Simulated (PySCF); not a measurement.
# CdCl⁺: the SCF solver's settings

The same problem is solved with other solver options, one edit a run.

Program: PySCF 2.14.0. Level of theory: method and basis as typed in the scripts. These are calculated values, not measurements.

### Step 1. Where the work starts

CdCl⁺: 2 atoms, charge 1, spin multiplicity 1.

Bond lengths: Cd1–Cl2 2.412 Å.

### Step 2. The base run

Input file input.py:

```python
from pyscf import gto, scf, mp

mol = gto.M(
    atom='Cd 0 0 0; Cl 0 0 2.412',
    basis='def2-svp',
    ecp={'Cd': 'def2-svp'},
    charge=1,
    spin=0,
    verbose=4,
)
mf = scf.RHF(mol)
mf.kernel()
mp.MP2(mf, frozen=5).kernel()
mf.dip_moment()
print('orbital energies (hartree):', mf.mo_energy[..., max(0, mol.nelec[1]-3):mol.nelec[0]+3].round(4))
```

Launch:

```
OMP_NUM_THREADS=1 python input.py
```

Its log is not repeated here.

In short: E(SCF) = -625.924113 Eh, 10 cycles, E(MP2) − E(SCF) = -0.46538 Eh.

The bond length is a typed value, not an optimised one. The dipole of an ion depends on the origin.

### Step 3. DIIS space 4

Variant 1 changes DIIS space: default → 4.

input.py, as its differences from that of step 2:

```diff
@@ -11,2 +11,3 @@
 mf = scf.RHF(mol)
+mf.diis_space = 4
 mf.kernel()
```

Launch:

```
OMP_NUM_THREADS=1 python input.py
```

Output (excerpt; [...] marks lines left out):

```text
[lines on the frontier levels of each cycle are left out]
PySCF version 2.14.0

[INPUT] verbose = 4
[INPUT] num. atoms = 2
[INPUT] num. electrons = 36
[INPUT] charge = 1
[INPUT] spin (= nelec alpha-beta = 2S) = 0
[INPUT] symmetry False subgroup None
[INPUT] Mole.unit = angstrom
[INPUT] Symbol           X                Y                Z      unit          X                Y                Z       unit  Magmom
[INPUT]  1 Cd     0.000000000000   0.000000000000   0.000000000000 AA    0.000000000000   0.000000000000   0.000000000000 Bohr   0.0
[INPUT]  2 Cl     0.000000000000   0.000000000000   2.412000000000 AA    0.000000000000   0.000000000000   4.558019412451 Bohr   0.0

nuclear repulsion = 74.5938025343284
number of shells = 19
number of NR pGTOs = 93
number of NR cGTOs = 49
basis = def2-svp
ecp = {'Cd': 'def2-svp'}

******** <class 'pyscf.scf.hf.RHF'> ********
method = RHF
initial guess = minao
damping factor = 0
level_shift factor = 0
DIIS = <class 'pyscf.scf.diis.CDIIS'>
diis_start_cycle = 1
diis_space = 4
diis_damp = 0
SCF conv_tol = 1e-09
SCF conv_tol_grad = None
SCF max_cycles = 50
direct_scf = True
direct_scf_tol = 1e-13
Set gradient conv threshold to 3.16228e-05
Initial guess from minao.
init E= -611.533810224617
cycle= 1 E= -625.545285273368  delta_E=  -14  |g|=  1.3  |ddm|= 3.05
cycle= 2 E= -625.817664850979  delta_E= -0.272  |g|= 0.72  |ddm|= 2.41
cycle= 3 E= -625.921074429201  delta_E= -0.103  |g|= 0.0509  |ddm|= 0.695
cycle= 4 E= -625.923386415757  delta_E= -0.00231  |g|= 0.0237  |ddm|= 0.137
cycle= 5 E= -625.924013172833  delta_E= -0.000627  |g|= 0.00757  |ddm|= 0.0741
cycle= 6 E= -625.924101645152  delta_E= -8.85e-05  |g|= 0.0027  |ddm|= 0.0308
cycle= 7 E= -625.924112284538  delta_E= -1.06e-05  |g|= 0.000863  |ddm|= 0.011
cycle= 8 E= -625.924113080527  delta_E= -7.96e-07  |g|= 0.000284  |ddm|= 0.00355
cycle= 9 E= -625.924113102429  delta_E= -2.19e-08  |g|= 9.69e-05  |ddm|= 0.000421
cycle= 10 E= -625.924113106697  delta_E= -4.27e-09  |g|= 3.46e-05  |ddm|= 0.000236
cycle= 11 E= -625.924113107522  delta_E= -8.25e-10  |g|= 1.28e-05  |ddm|= 6.33e-05
Extra cycle  E= -625.924113107698  delta_E= -1.76e-10  |g|= 6.4e-06  |ddm|= 3.03e-05
converged SCF energy = -625.924113107698

******** <class 'pyscf.mp.mp2.RMP2'> ********
nocc = 13, nmo = 44
frozen orbitals 5
E(RMP2) = -626.389490817817  E_corr = -0.46537771011918
E(SCS-RMP2) = -626.347731707822  E_corr = -0.423618600124114
E_corr(same-spin) = -0.155578444637194
E_corr(oppo-spin) = -0.309799265481986

WARN: System has nonzero charge 1; the dipole moment is origin-dependent.
Location of origin: [0. 0. 0.]

Dipole moment(X, Y, Z, Debye):  0.00000, -0.00000, -4.43401
orbital energies (hartree): [-0.6438 -0.6136 -0.6136 -0.2863 -0.1452 -0.1452]
```

Wall time 0.76 s (1 thread of Arm Neoverse V2, shared host).

Outcome: E(SCF) = -625.924113 Eh (no change), 11 cycles, E(MP2) − E(SCF) = -0.46538 Eh.

### Step 4. Level shift 1 hartree

Variant 2 changes level shift: none → 1 hartree.

input.py, as its differences from that of step 2:

```diff
@@ -11,2 +11,3 @@
 mf = scf.RHF(mol)
+mf.level_shift = 1.0
 mf.kernel()
```

Launch:

```
OMP_NUM_THREADS=1 python input.py
```

Output:

```text
PySCF version 2.14.0

[INPUT] verbose = 4
[INPUT] num. atoms = 2
[INPUT] num. electrons = 36
[INPUT] charge = 1
[INPUT] spin (= nelec alpha-beta = 2S) = 0
[INPUT] symmetry False subgroup None
[INPUT] Mole.unit = angstrom
[INPUT] Symbol           X                Y                Z      unit          X                Y                Z       unit  Magmom
[INPUT]  1 Cd     0.000000000000   0.000000000000   0.000000000000 AA    0.000000000000   0.000000000000   0.000000000000 Bohr   0.0
[INPUT]  2 Cl     0.000000000000   0.000000000000   2.412000000000 AA    0.000000000000   0.000000000000   4.558019412451 Bohr   0.0

nuclear repulsion = 74.5938025343284
number of shells = 19
number of NR pGTOs = 93
number of NR cGTOs = 49
basis = def2-svp
ecp = {'Cd': 'def2-svp'}

******** <class 'pyscf.scf.hf.RHF'> ********
method = RHF
initial guess = minao
damping factor = 0
level_shift factor = 1.0
DIIS = <class 'pyscf.scf.diis.CDIIS'>
diis_start_cycle = 1
diis_space = 8
diis_damp = 0
SCF conv_tol = 1e-09
SCF conv_tol_grad = None
SCF max_cycles = 50
direct_scf = True
direct_scf_tol = 1e-13
Set gradient conv threshold to 3.16228e-05
Initial guess from minao.
init E= -611.533810224617
  HOMO = -0.58690329122304  LUMO = -0.321799983447356  gap/eV = 7.21383
cycle= 1 E= -625.748149003512  delta_E= -14.2  |g|=  1.3  |ddm|= 2.64
  HOMO = -0.631643553166121  LUMO = 0.695187579051193  gap/eV = 36.10491
cycle= 2 E= -625.879166412123  delta_E= -0.131  |g|= 0.202  |ddm|= 0.725
  HOMO = -0.642973595732044  LUMO = 0.706553336550684  gap/eV = 36.72250
cycle= 3 E= -625.896498477747  delta_E= -0.0173  |g|= 0.127  |ddm|= 0.17
  HOMO = -0.641365633419114  LUMO = 0.711387966514337  gap/eV = 36.81030
cycle= 4 E= -625.90628853545  delta_E= -0.00979  |g|= 0.0938  |ddm|= 0.133
  HOMO = -0.645101914796133  LUMO = 0.712840676575915  gap/eV = 36.95150
cycle= 5 E= -625.912776496864  delta_E= -0.00649  |g|= 0.0715  |ddm|= 0.108
  HOMO = -0.629191831652084  LUMO = 0.713328634555708  gap/eV = 36.53184
cycle= 6 E= -625.917113410413  delta_E= -0.00434  |g|= 0.058  |ddm|= 0.0994
  HOMO = -0.627338243143161  LUMO = 0.714455001863364  gap/eV = 36.51205
cycle= 7 E= -625.919760431693  delta_E= -0.00265  |g|= 0.0459  |ddm|= 0.0738
  HOMO = -0.616976716965343  LUMO = 0.713665190548106  gap/eV = 36.20861
cycle= 8 E= -625.92154563658  delta_E= -0.00179  |g|= 0.0398  |ddm|= 0.0694
  HOMO = -0.61539320004329  LUMO = 0.713270490408725  gap/eV = 36.15478
cycle= 9 E= -625.922649594449  delta_E= -0.0011  |g|= 0.0321  |ddm|= 0.0549
  HOMO = -0.615357146473023  LUMO = 0.713778249581374  gap/eV = 36.16762
cycle= 10 E= -625.923279678998  delta_E= -0.00063  |g|= 0.025  |ddm|= 0.0401
  HOMO = -0.613752575215981  LUMO = 0.713577481641103  gap/eV = 36.11849
cycle= 11 E= -625.923648818196  delta_E= -0.000369  |g|= 0.0194  |ddm|= 0.0309
  HOMO = -0.613941292502671  LUMO = 0.713541268055074  gap/eV = 36.12264
cycle= 12 E= -625.923858231404  delta_E= -0.000209  |g|= 0.0146  |ddm|= 0.0226
  HOMO = -0.613761918209975  LUMO = 0.713657687554928  gap/eV = 36.12093
cycle= 13 E= -625.923974289425  delta_E= -0.000116  |g|= 0.0108  |ddm|= 0.0164
  HOMO = -0.613797633292274  LUMO = 0.713612363282799  gap/eV = 36.12067
cycle= 14 E= -625.924037997528  delta_E= -6.37e-05  |g|= 0.008  |ddm|= 0.0119
  HOMO = -0.613699325960658  LUMO = 0.713651100548489  gap/eV = 36.11904
cycle= 15 E= -625.924072357108  delta_E= -3.44e-05  |g|= 0.00595  |ddm|= 0.00864
  HOMO = -0.613638706512338  LUMO = 0.71366941976212  gap/eV = 36.11789
cycle= 16 E= -625.924091155739  delta_E= -1.88e-05  |g|= 0.00443  |ddm|= 0.00635
  HOMO = -0.613606227568939  LUMO = 0.713685863827727  gap/eV = 36.11746
cycle= 17 E= -625.924101335443  delta_E= -1.02e-05  |g|= 0.0033  |ddm|= 0.00466
  HOMO = -0.613617686412469  LUMO = 0.713684394496184  gap/eV = 36.11773
cycle= 18 E= -625.924106801618  delta_E= -5.47e-06  |g|= 0.00243  |ddm|= 0.00335
  HOMO = -0.613609104005236  LUMO = 0.7136896914907  gap/eV = 36.11764
cycle= 19 E= -625.924109718111  delta_E= -2.92e-06  |g|= 0.00179  |ddm|= 0.00244
  HOMO = -0.613608093413996  LUMO = 0.713691894181132  gap/eV = 36.11767
cycle= 20 E= -625.924111287889  delta_E= -1.57e-06  |g|= 0.00132  |ddm|= 0.00178
  HOMO = -0.61361066878973  LUMO = 0.713689602890923  gap/eV = 36.11768
cycle= 21 E= -625.92411212818  delta_E= -8.4e-07  |g|= 0.000969  |ddm|= 0.00129
  HOMO = -0.613604863330225  LUMO = 0.71369282412531  gap/eV = 36.11761
cycle= 22 E= -625.924112579729  delta_E= -4.52e-07  |g|= 0.000714  |ddm|= 0.000936
  HOMO = -0.613604368823277  LUMO = 0.713690847947412  gap/eV = 36.11754
cycle= 23 E= -625.924112822371  delta_E= -2.43e-07  |g|= 0.000526  |ddm|= 0.00068
  HOMO = -0.613602055313736  LUMO = 0.713691273340437  gap/eV = 36.11749
cycle= 24 E= -625.924112953289  delta_E= -1.31e-07  |g|= 0.000389  |ddm|= 0.000495
  HOMO = -0.613601779133812  LUMO = 0.713691759401108  gap/eV = 36.11750
cycle= 25 E= -625.924113024366  delta_E= -7.11e-08  |g|= 0.000287  |ddm|= 0.000364
  HOMO = -0.613600674146417  LUMO = 0.713692201055359  gap/eV = 36.11748
cycle= 26 E= -625.924113062822  delta_E= -3.85e-08  |g|= 0.000212  |ddm|= 0.000269
  HOMO = -0.613600884684667  LUMO = 0.713691910652386  gap/eV = 36.11748
cycle= 27 E= -625.924113083526  delta_E= -2.07e-08  |g|= 0.000156  |ddm|= 0.000198
  HOMO = -0.613600660802964  LUMO = 0.713691772038814  gap/eV = 36.11747
cycle= 28 E= -625.924113094697  delta_E= -1.12e-08  |g|= 0.000115  |ddm|= 0.000145
  HOMO = -0.613600810547199  LUMO = 0.713691815626589  gap/eV = 36.11747
cycle= 29 E= -625.92411310072  delta_E= -6.02e-09  |g|= 8.46e-05  |ddm|= 0.000106
  HOMO = -0.613601116291211  LUMO = 0.713691838404785  gap/eV = 36.11748
cycle= 30 E= -625.924113103962  delta_E= -3.24e-09  |g|= 6.21e-05  |ddm|= 7.71e-05
  HOMO = -0.613601293073602  LUMO = 0.713691924783049  gap/eV = 36.11749
cycle= 31 E= -625.924113105705  delta_E= -1.74e-09  |g|= 4.55e-05  |ddm|= 5.61e-05
  HOMO = -0.613601325482769  LUMO = 0.71369193800664  gap/eV = 36.11749
cycle= 32 E= -625.924113106649  delta_E= -9.43e-10  |g|= 3.34e-05  |ddm|= 4.13e-05
  HOMO = -0.613601285469543  LUMO = 0.713691932055788  gap/eV = 36.11749
cycle= 33 E= -625.924113107158  delta_E= -5.1e-10  |g|= 2.46e-05  |ddm|= 3.03e-05
  HOMO = -0.613612016799381  LUMO = -0.286306513204359  gap/eV = 8.90644
Extra cycle  E= -625.924113107647  delta_E= -4.88e-10  |g|= 1.76e-05  |ddm|= 6.93e-05
converged SCF energy = -625.924113107647

******** <class 'pyscf.mp.mp2.RMP2'> ********
nocc = 13, nmo = 44
frozen orbitals 5
E(RMP2) = -626.389492201856  E_corr = -0.465379094209689
E(SCS-RMP2) = -626.347733062633  E_corr = -0.423619954986241
E_corr(same-spin) = -0.155578797767752
E_corr(oppo-spin) = -0.309800296441937

WARN: System has nonzero charge 1; the dipole moment is origin-dependent.
Location of origin: [0. 0. 0.]

Dipole moment(X, Y, Z, Debye):  0.00000,  0.00000, -4.43387
orbital energies (hartree): [-0.6438 -0.6136 -0.6136 -0.2863 -0.1452 -0.1452]
```

Run time: 0.97 s. Hardware: 1 thread of Arm Neoverse V2, shared host.

Result: E(SCF) = -625.924113 Eh (no change), 33 cycles, E(MP2) − E(SCF) = -0.46538 Eh.

### Step 5. Level shift 0.3 hartree

Variant 3 changes level shift: none → 0.3 hartree.

input.py, as its differences from that of step 2:

```diff
@@ -11,2 +11,3 @@
 mf = scf.RHF(mol)
+mf.level_shift = 0.3
 mf.kernel()
```

Launch:

```
OMP_NUM_THREADS=1 python input.py
```

Output:

```text
PySCF version 2.14.0

[INPUT] verbose = 4
[INPUT] num. atoms = 2
[INPUT] num. electrons = 36
[INPUT] charge = 1
[INPUT] spin (= nelec alpha-beta = 2S) = 0
[INPUT] symmetry False subgroup None
[INPUT] Mole.unit = angstrom
[INPUT] Symbol           X                Y                Z      unit          X                Y                Z       unit  Magmom
[INPUT]  1 Cd     0.000000000000   0.000000000000   0.000000000000 AA    0.000000000000   0.000000000000   0.000000000000 Bohr   0.0
[INPUT]  2 Cl     0.000000000000   0.000000000000   2.412000000000 AA    0.000000000000   0.000000000000   4.558019412451 Bohr   0.0

nuclear repulsion = 74.5938025343284
number of shells = 19
number of NR pGTOs = 93
number of NR cGTOs = 49
basis = def2-svp
ecp = {'Cd': 'def2-svp'}

******** <class 'pyscf.scf.hf.RHF'> ********
method = RHF
initial guess = minao
damping factor = 0
level_shift factor = 0.3
DIIS = <class 'pyscf.scf.diis.CDIIS'>
diis_start_cycle = 1
diis_space = 8
diis_damp = 0
SCF conv_tol = 1e-09
SCF conv_tol_grad = None
SCF max_cycles = 50
direct_scf = True
direct_scf_tol = 1e-13
Set gradient conv threshold to 3.16228e-05
Initial guess from minao.
init E= -611.533810224617
  HOMO = -0.710322014164279  LUMO = -0.593210093178364  gap/eV = 3.18678
cycle= 1 E= -625.658347174287  delta_E= -14.1  |g|= 1.21  |ddm|=  2.8
  HOMO = -0.614881734930407  LUMO = 0.0248183002523561  gap/eV = 17.40712
cycle= 2 E= -625.894703825509  delta_E= -0.236  |g|= 0.293  |ddm|= 1.46
  HOMO = -0.639151680287151  LUMO = 0.0157476823882874  gap/eV = 17.82072
cycle= 3 E= -625.914788155382  delta_E= -0.0201  |g|= 0.078  |ddm|= 0.292
  HOMO = -0.637328110321468  LUMO = 0.0161663613762357  gap/eV = 17.78249
cycle= 4 E= -625.919829707444  delta_E= -0.00504  |g|= 0.0452  |ddm|= 0.134
  HOMO = -0.623884387536617  LUMO = 0.0150349353794468  gap/eV = 17.38588
cycle= 5 E= -625.922678584783  delta_E= -0.00285  |g|= 0.0239  |ddm|= 0.119
  HOMO = -0.618060288313133  LUMO = 0.0146370832869636  gap/eV = 17.21657
cycle= 6 E= -625.923681340316  delta_E= -0.001  |g|= 0.0135  |ddm|= 0.0755
  HOMO = -0.61586409732698  LUMO = 0.0140645209969534  gap/eV = 17.14123
cycle= 7 E= -625.92399884371  delta_E= -0.000318  |g|= 0.00706  |ddm|= 0.0447
  HOMO = -0.614078527598226  LUMO = 0.0137224090754202  gap/eV = 17.08333
cycle= 8 E= -625.924086396587  delta_E= -8.76e-05  |g|= 0.00396  |ddm|= 0.0246
  HOMO = -0.613858674369589  LUMO = 0.0136621730746995  gap/eV = 17.07571
cycle= 9 E= -625.924107316697  delta_E= -2.09e-05  |g|= 0.00188  |ddm|= 0.0118
  HOMO = -0.613663883643188  LUMO = 0.0136775102533946  gap/eV = 17.07083
cycle= 10 E= -625.924111897801  delta_E= -4.58e-06  |g|= 0.000913  |ddm|= 0.00514
  HOMO = -0.613637801962121  LUMO = 0.0136855854886093  gap/eV = 17.07034
cycle= 11 E= -625.924112862433  delta_E= -9.65e-07  |g|= 0.000414  |ddm|= 0.00225
  HOMO = -0.61361464535287  LUMO = 0.0136922274654978  gap/eV = 17.06989
cycle= 12 E= -625.924113057408  delta_E= -1.95e-07  |g|= 0.000195  |ddm|= 0.000992
  HOMO = -0.613607445473095  LUMO = 0.0136919738402241  gap/eV = 17.06969
cycle= 13 E= -625.924113097327  delta_E= -3.99e-08  |g|= 9.05e-05  |ddm|= 0.000441
  HOMO = -0.613604034651003  LUMO = 0.013692550890994  gap/eV = 17.06961
cycle= 14 E= -625.924113105638  delta_E= -8.31e-09  |g|= 4.18e-05  |ddm|= 0.0002
  HOMO = -0.613601610338216  LUMO = 0.0136918755664581  gap/eV = 17.06953
cycle= 15 E= -625.924113107316  delta_E= -1.68e-09  |g|= 2.01e-05  |ddm|= 9.03e-05
  HOMO = -0.6136013446811  LUMO = 0.0136918910332682  gap/eV = 17.06952
cycle= 16 E= -625.924113107677  delta_E= -3.61e-10  |g|= 9.26e-06  |ddm|= 4.16e-05
  HOMO = -0.613605146165753  LUMO = -0.28630751549602  gap/eV = 8.90622
Extra cycle  E= -625.924113107749  delta_E= -7.19e-11  |g|= 6.47e-06  |ddm|= 2.56e-05
converged SCF energy = -625.924113107749

******** <class 'pyscf.mp.mp2.RMP2'> ********
nocc = 13, nmo = 44
frozen orbitals 5
E(RMP2) = -626.389491722592  E_corr = -0.465378614843586
E(SCS-RMP2) = -626.347732600785  E_corr = -0.423619493036584
E_corr(same-spin) = -0.155578667048907
E_corr(oppo-spin) = -0.309799947794679

WARN: System has nonzero charge 1; the dipole moment is origin-dependent.
Location of origin: [0. 0. 0.]

Dipole moment(X, Y, Z, Debye): -0.00000,  0.00000, -4.43390
orbital energies (hartree): [-0.6438 -0.6136 -0.6136 -0.2863 -0.1452 -0.1452]
```

Wall time 0.93 s (1 thread of Arm Neoverse V2, shared host).

Result: E(SCF) = -625.924113 Eh (no change), 16 cycles, E(MP2) − E(SCF) = -0.46538 Eh.

### Step 6. Point-group symmetry on

Variant 4 changes point-group symmetry: off → on.

input.py, as its differences from that of step 2:

```diff
@@ -8,2 +8,3 @@
     spin=0,
+    symmetry=True,
     verbose=4,
```

Launch:

```
OMP_NUM_THREADS=1 python input.py
```

Output:

```text
PySCF version 2.14.0

[INPUT] verbose = 4
[INPUT] num. atoms = 2
[INPUT] num. electrons = 36
[INPUT] charge = 1
[INPUT] spin (= nelec alpha-beta = 2S) = 0
[INPUT] symmetry True subgroup None
[INPUT] Mole.unit = angstrom
[INPUT] Symbol           X                Y                Z      unit          X                Y                Z       unit  Magmom
[INPUT]  1 Cd     0.000000000000   0.000000000000   0.000000000000 AA    0.000000000000   0.000000000000   0.000000000000 Bohr   0.0
[INPUT]  2 Cl     0.000000000000   0.000000000000   2.412000000000 AA    0.000000000000   0.000000000000   4.558019412451 Bohr   0.0

nuclear repulsion = 74.5938025343284
point group symmetry = Coov
symmetry origin: [0.         0.         1.19209738]
symmetry axis x: [1. 0. 0.]
symmetry axis y: [0. 1. 0.]
symmetry axis z: [0. 0. 1.]
num. orbitals of irrep A1 = 19
num. orbitals of irrep E1x = 10
num. orbitals of irrep E1y = 10
num. orbitals of irrep E2x = 4
num. orbitals of irrep E2y = 4
num. orbitals of irrep E3x = 1
num. orbitals of irrep E3y = 1
number of shells = 19
number of NR pGTOs = 93
number of NR cGTOs = 49
basis = def2-svp
ecp = {'Cd': 'def2-svp'}

******** <class 'pyscf.scf.hf_symm.SymAdaptedRHF'> ********
method = SymAdaptedRHF
initial guess = minao
damping factor = 0
level_shift factor = 0
DIIS = <class 'pyscf.scf.diis.CDIIS'>
diis_start_cycle = 1
diis_space = 8
diis_damp = 0
SCF conv_tol = 1e-09
SCF conv_tol_grad = None
SCF max_cycles = 50
direct_scf = True
direct_scf_tol = 1e-13
Freeze 0 electrons in irreps []
    36 free electrons in irreps A1 E1x E1y E2x E2y E3x E3y
Set gradient conv threshold to 3.16228e-05
Initial guess from minao.
init E= -611.533810224617
HOMO (E1y) = -0.763968102638221  LUMO (A1) = -0.70928915723524  gap/eV = 1.48789
cycle= 1 E= -625.545285273369  delta_E=  -14  |g|=  1.3  |ddm|= 3.05
HOMO (A1) = -0.615292944216662  LUMO (A1) = -0.240743147650072  gap/eV = 10.19202
cycle= 2 E= -625.81766485098  delta_E= -0.272  |g|= 0.72  |ddm|= 2.41
HOMO (A1) = -0.623825905847269  LUMO (A1) = -0.285970859707042  gap/eV = 9.19350
cycle= 3 E= -625.921074429201  delta_E= -0.103  |g|= 0.0509  |ddm|= 0.695
HOMO (E1y) = -0.626901533496862  LUMO (A1) = -0.284688552265614  gap/eV = 9.31209
cycle= 4 E= -625.923386415757  delta_E= -0.00231  |g|= 0.0237  |ddm|= 0.137
HOMO (E1y) = -0.615403088218902  LUMO (A1) = -0.28515039421174  gap/eV = 8.98663
cycle= 5 E= -625.924013172833  delta_E= -0.000627  |g|= 0.00757  |ddm|= 0.0741
HOMO (E1y) = -0.61500201953484  LUMO (A1) = -0.285895637075257  gap/eV = 8.95544
cycle= 6 E= -625.924103027992  delta_E= -8.99e-05  |g|= 0.00259  |ddm|= 0.0319
HOMO (E1y) = -0.613644058241987  LUMO (A1) = -0.286234386800615  gap/eV = 8.90927
cycle= 7 E= -625.924112890942  delta_E= -9.86e-06  |g|= 0.000465  |ddm|= 0.012
HOMO (E1y) = -0.613618256385665  LUMO (A1) = -0.286296007405141  gap/eV = 8.90689
cycle= 8 E= -625.924113105264  delta_E= -2.14e-07  |g|= 6.9e-05  |ddm|= 0.00184
HOMO (E1y) = -0.613598279070917  LUMO (A1) = -0.286307991297925  gap/eV = 8.90602
cycle= 9 E= -625.924113107613  delta_E= -2.35e-09  |g|= 1.72e-05  |ddm|= 0.000188
HOMO (E1y) = -0.613601926910827  LUMO (A1) = -0.286308196045425  gap/eV = 8.90612
cycle= 10 E= -625.92411310776  delta_E= -1.46e-10  |g|= 3.66e-06  |ddm|= 4.06e-05
HOMO (E1y) = -0.613600876479927  LUMO (A1) = -0.286308163024074  gap/eV = 8.90609
Extra cycle  E= -625.924113107765  delta_E= -5.8e-12  |g|= 1.43e-06  |ddm|= 5.73e-06
converged SCF energy = -625.924113107765

******** <class 'pyscf.mp.mp2.RMP2'> ********
nocc = 13, nmo = 44
frozen orbitals 5
E(RMP2) = -626.389491462096  E_corr = -0.465378354330852
E(SCS-RMP2) = -626.347732347887  E_corr = -0.423619240121318
E_corr(same-spin) = -0.155578598164274
E_corr(oppo-spin) = -0.309799756166577

WARN: System has nonzero charge 1; the dipole moment is origin-dependent.
Location of origin: [0. 0. 0.]

Dipole moment(X, Y, Z, Debye):  0.00000,  0.00000, -4.43391
orbital energies (hartree): [-0.6438 -0.6136 -0.6136 -0.2863 -0.1452 -0.1452]
```

Wall time 0.76 s (1 thread of Arm Neoverse V2, shared host).

Outcome: E(SCF) = -625.924113 Eh (no change), 10 cycles, E(MP2) − E(SCF) = -0.46538 Eh.

### Step 7. Side by side

```tsv
run	E(SCF) (hartree)	from base (eV)	cycles	gap (eV)	after the SCF
base	-625.924113	0	10	8.91	MP2 correlation -12.664 eV
DIIS space 4	-625.924113	0.0000	11	8.91	MP2 correlation -12.664 eV
level shift 1 hartree	-625.924113	0.0000	33	8.91	MP2 correlation -12.664 eV
level shift 0.3 hartree	-625.924113	0.0000	16	8.91	MP2 correlation -12.664 eV
point-group symmetry on	-625.924113	0.0000	10	8.91	MP2 correlation -12.664 eV
```

Wall time on 1 thread of Arm Neoverse V2, shared host, start-up included: base 0.81 s; DIIS space 4 0.76 s; level shift 1 hartree 0.97 s; level shift 0.3 hartree 0.93 s; point-group symmetry on 0.76 s.

Distance from each run's final energy (log10 hartree) by cycle:

```tsv
run	cycle 1	cycle 2	cycle 3	cycle 5	cycle 8	cycle 12
base	-0.4	-1.0	-2.5	-4.0	-8.6	done
DIIS space 4	-0.4	-1.0	-2.5	-4.0	-7.6	done
level shift 1 hartree	-0.8	-1.3	-1.6	-1.9	-2.6	-3.6
level shift 0.3 hartree	-0.6	-1.5	-2.0	-2.8	-4.6	-7.3
point-group symmetry on	-0.4	-1.0	-2.5	-4.0	-8.6	done
```

**Reading.** With DIIS space 4 or level shift 1 hartree or level shift 0.3 hartree or point-group symmetry on the SCF ends at the base energy. The base needs 10 cycles and the run with level shift 1 hartree needs 33.
